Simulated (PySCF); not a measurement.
# PBE0/6-31G(d) (spherical functions) run of C2H6GeO2 (SMILES CC(=O)[O][GeH3])

What is the vertical singlet–triplet gap of C2H6GeO2 at PBE0/6-31G* (spherical functions)? The job is set up through a Python script.

The calculation is run with PySCF 2.14.0.

## Step 1: The molecule

C2H6GeO2: 11 atoms, total charge 0, spin state singlet. As SMILES, `CC(=O)[O][GeH3]`. Geometry: relaxed at PBE0-D4/def2-TZVP. This is one conformer, not always the lowest.

Bond lengths: C1–C2 1.497 Å, C2–O3 1.209 Å, C2–O4 1.328 Å, O4–Ge5 1.834 Å, C1–H6 1.087 Å, C1–H7 1.092 Å, C1–H8 1.092 Å, Ge5–H9 1.529 Å, Ge5–H10 1.534 Å, Ge5–H11 1.529 Å. Some angles: C1–C2–O3 124.8°, C1–C2–O4 113.2°, O3–C2–O4 122.1°, C2–O4–Ge5 112.9°, C2–C1–H6 110.0°, C2–C1–H7 109.6°, C2–C1–H8 109.6°, O4–Ge5–H9 109.1°, O4–Ge5–H10 100.1°, O4–Ge5–H11 109.1°.

## Step 2: The energy at PBE0/6-31G(d) (spherical functions)

Contents of geometry.xyz:

```xyz
11

C     -0.090500    -1.581400     1.218900
C     -0.290500    -0.567800     0.135400
O     -1.119200    -0.650000    -0.741100
O      0.544500     0.461500     0.221700
Ge     0.290200     1.698200    -1.108100
H     -0.791500    -2.402600     1.093700
H      0.935500    -1.952900     1.189100
H     -0.234400    -1.109000     2.192400
H     -1.116600     2.283800    -0.984700
H      1.370900     2.720600    -0.735600
H      0.566700     1.042700    -2.461200
```

Contents of input.py:

```python
# CC(=O)[O][GeH3]
from pyscf import gto, dft

molecule = gto.M(
    atom='geometry.xyz',
    max_memory=1860,
    verbose=3,
    charge=0,
    spin=0,
    basis='6-31g*',
)

mf = dft.RKS(molecule)
mf.xc = 'pbe0'
mf.conv_tol = 1e-10
mf.grids.level = 5
mf.kernel()
if not mf.converged:
    mf = mf.newton().run(mf.mo_coeff, mf.mo_occ)

e_tot = mf.e_tot
print('E(%s) = %.9f' % ('PBE0', e_tot))
```

On the command line:

```console
$ OMP_NUM_THREADS=1 python input.py
```

Log:

```text
converged SCF energy = -2306.49288103496
E(PBE0) = -2306.492881035
```

It took 35 s on 1 thread of Arm Neoverse V1, shared host; peak memory 0.53 GiB.

## Step 3: The triplet, same level

Contents of run.py:

```python
from pyscf import gto, dft

mol = gto.M(
    atom='''
C   -0.090500  -1.581400   1.218900
C   -0.290500  -0.567800   0.135400
O   -1.119200  -0.650000  -0.741100
O    0.544500   0.461500   0.221700
Ge   0.290200   1.698200  -1.108100
H   -0.791500  -2.402600   1.093700
H    0.935500  -1.952900   1.189100
H   -0.234400  -1.109000   2.192400
H   -1.116600   2.283800  -0.984700
H    1.370900   2.720600  -0.735600
H    0.566700   1.042700  -2.461200
''',
    max_memory=1860,
    spin=2,
    verbose=4,
    basis='6-31g*',
)

myscf = dft.UKS(mol, xc='pbe0')
myscf.conv_tol = 1e-10
myscf.grids.level = 5
myscf.kernel()
if not myscf.converged:
    myscf = myscf.newton().run(myscf.mo_coeff, myscf.mo_occ)

e_tot = myscf.e_tot
print(f'total energy: {e_tot:.8f} hartree')
```

On the command line:

```console
$ OMP_NUM_THREADS=1 python run.py
```

Log:

```text
PySCF version 2.14.0

[INPUT] num. atoms = 11
[INPUT] num. electrons = 66
[INPUT] charge = 0
[INPUT] spin (= nelec alpha-beta = 2S) = 2
[INPUT] symmetry False subgroup None
[INPUT] Mole.unit = angstrom
[INPUT] Symbol           X                Y                Z      unit          X                Y                Z       unit  Magmom
[INPUT]  1 C     -0.090500000000  -1.581400000000   1.218900000000 AA   -0.171020214273  -2.988412893387   2.303387173232 Bohr   0.0
[INPUT]  2 C     -0.290500000000  -0.567800000000   0.135400000000 AA   -0.548965439186  -1.072986493528   0.255868917266 Bohr   0.0
[INPUT]  3 O     -1.119200000000  -0.650000000000  -0.741100000000 AA   -2.114981478613  -1.228321980967  -1.400476030915 Bohr   0.0
[INPUT]  4 O      0.544500000000   0.461500000000   0.221700000000 AA    1.028955874826   0.872108606487   0.418952281816 Bohr   0.0
[INPUT]  5 Ge     0.290200000000   1.698200000000  -1.108100000000 AA    0.548398521349   3.209132904736  -2.094005518631 Bohr   0.0
[INPUT]  6 H     -0.791500000000  -2.402600000000   1.093700000000 AA   -1.495718227593  -4.540255986880   2.066793462437 Bohr   0.0
[INPUT]  7 H      0.935500000000  -1.952900000000   1.189100000000 AA    1.767838789531  -3.690446148663   2.247073334720 Bohr   0.0
[INPUT]  8 H     -0.234400000000  -1.109000000000   2.192400000000 AA   -0.442951803598  -2.095706272143   4.143035555496 Bohr   0.0
[INPUT]  9 H     -1.116600000000   2.283800000000  -0.984700000000 AA   -2.110068190689   4.315756523282  -1.860813314859 Bohr   0.0
[INPUT] 10 H      1.370900000000   2.720600000000  -0.735600000000 AA    2.590625544166   5.141188894492  -1.390082537230 Bohr   0.0
[INPUT] 11 H      0.566700000000   1.042700000000  -2.461200000000 AA    1.070907794791   1.970417430084  -4.650993937780 Bohr   0.0

nuclear repulsion = 358.390165134926
number of shells = 48
number of NR pGTOs = 227
number of NR cGTOs = 100
basis = 6-31g*
ecp = {}

[... 32 lines left out ...]
[... the frontier-level lines of each cycle are left out ...]
[... 1 line left out ...]
[... 9 lines left out ...]
[... 5 lines left out ...]
[... 5 lines left out ...]
[... 5 lines left out ...]
[... 5 lines left out ...]
[... 5 lines left out ...]
[... 5 lines left out ...]
[... 5 lines left out ...]

cycle= 10 E= -2306.29408079903  delta_E= -1.94e-06  |g|= 0.000431  |ddm|= 0.00239


cycle= 11 E= -2306.29408101336  delta_E= -2.14e-07  |g|= 0.000128  |ddm|= 0.00119


cycle= 12 E= -2306.29408102359  delta_E= -1.02e-08  |g|= 5.09e-05  |ddm|= 0.000199


cycle= 13 E= -2306.29408102559  delta_E= -2e-09  |g|= 1.49e-05  |ddm|= 9.31e-05


cycle= 14 E= -2306.29408102597  delta_E= -3.77e-10  |g|= 7.14e-06  |ddm|= 3.98e-05


cycle= 15 E= -2306.29408102611  delta_E= -1.46e-10  |g|= 5.33e-06  |ddm|= 2.15e-05


cycle= 16 E= -2306.29408102623  delta_E= -1.16e-10  |g|= 3.5e-06  |ddm|= 2.12e-05


cycle= 17 E= -2306.29408102632  delta_E= -8.91e-11  |g|= 2.79e-06  |ddm|= 1.9e-05


Extra cycle  E= -2306.29408102635  delta_E= -3.55e-11  |g|= 2.71e-06  |ddm|= 1.21e-05
converged SCF energy = -2306.29408102635  <S^2> = 2.0059931  2S+1 = 3.0039927
total energy: -2306.29408103 hartree
```

Run time: 91 s. Hardware: 1 thread of Arm Neoverse V1, shared host; peak memory 0.56 GiB.

## Step 4: What came out

At PBE0/6-31G* (spherical functions):

```
                                        quantity           value
                           singlet: total energy  -2306.49288 Eh
                          singlet: dipole moment          1.40 D
                            singlet: HOMO energy        -7.72 eV
                            singlet: LUMO energy         0.26 eV
                          singlet: HOMO–LUMO gap         7.98 eV
                           triplet: total energy  -2306.29408 Eh
                          triplet: dipole moment          0.80 D
     triplet: HOMO energy (highest over α and β)        -2.30 eV
                                   triplet: ⟨S²⟩           2.006
vertical energy of the triplet above the singlet        5.410 eV
```

**Reading.** At this shape the triplet lies 5.41 eV (125 kcal/mol) above the singlet. Mulliken charges (triplet) run from -0.58 on C1 to +0.45 on C2; they depend strongly on the basis.
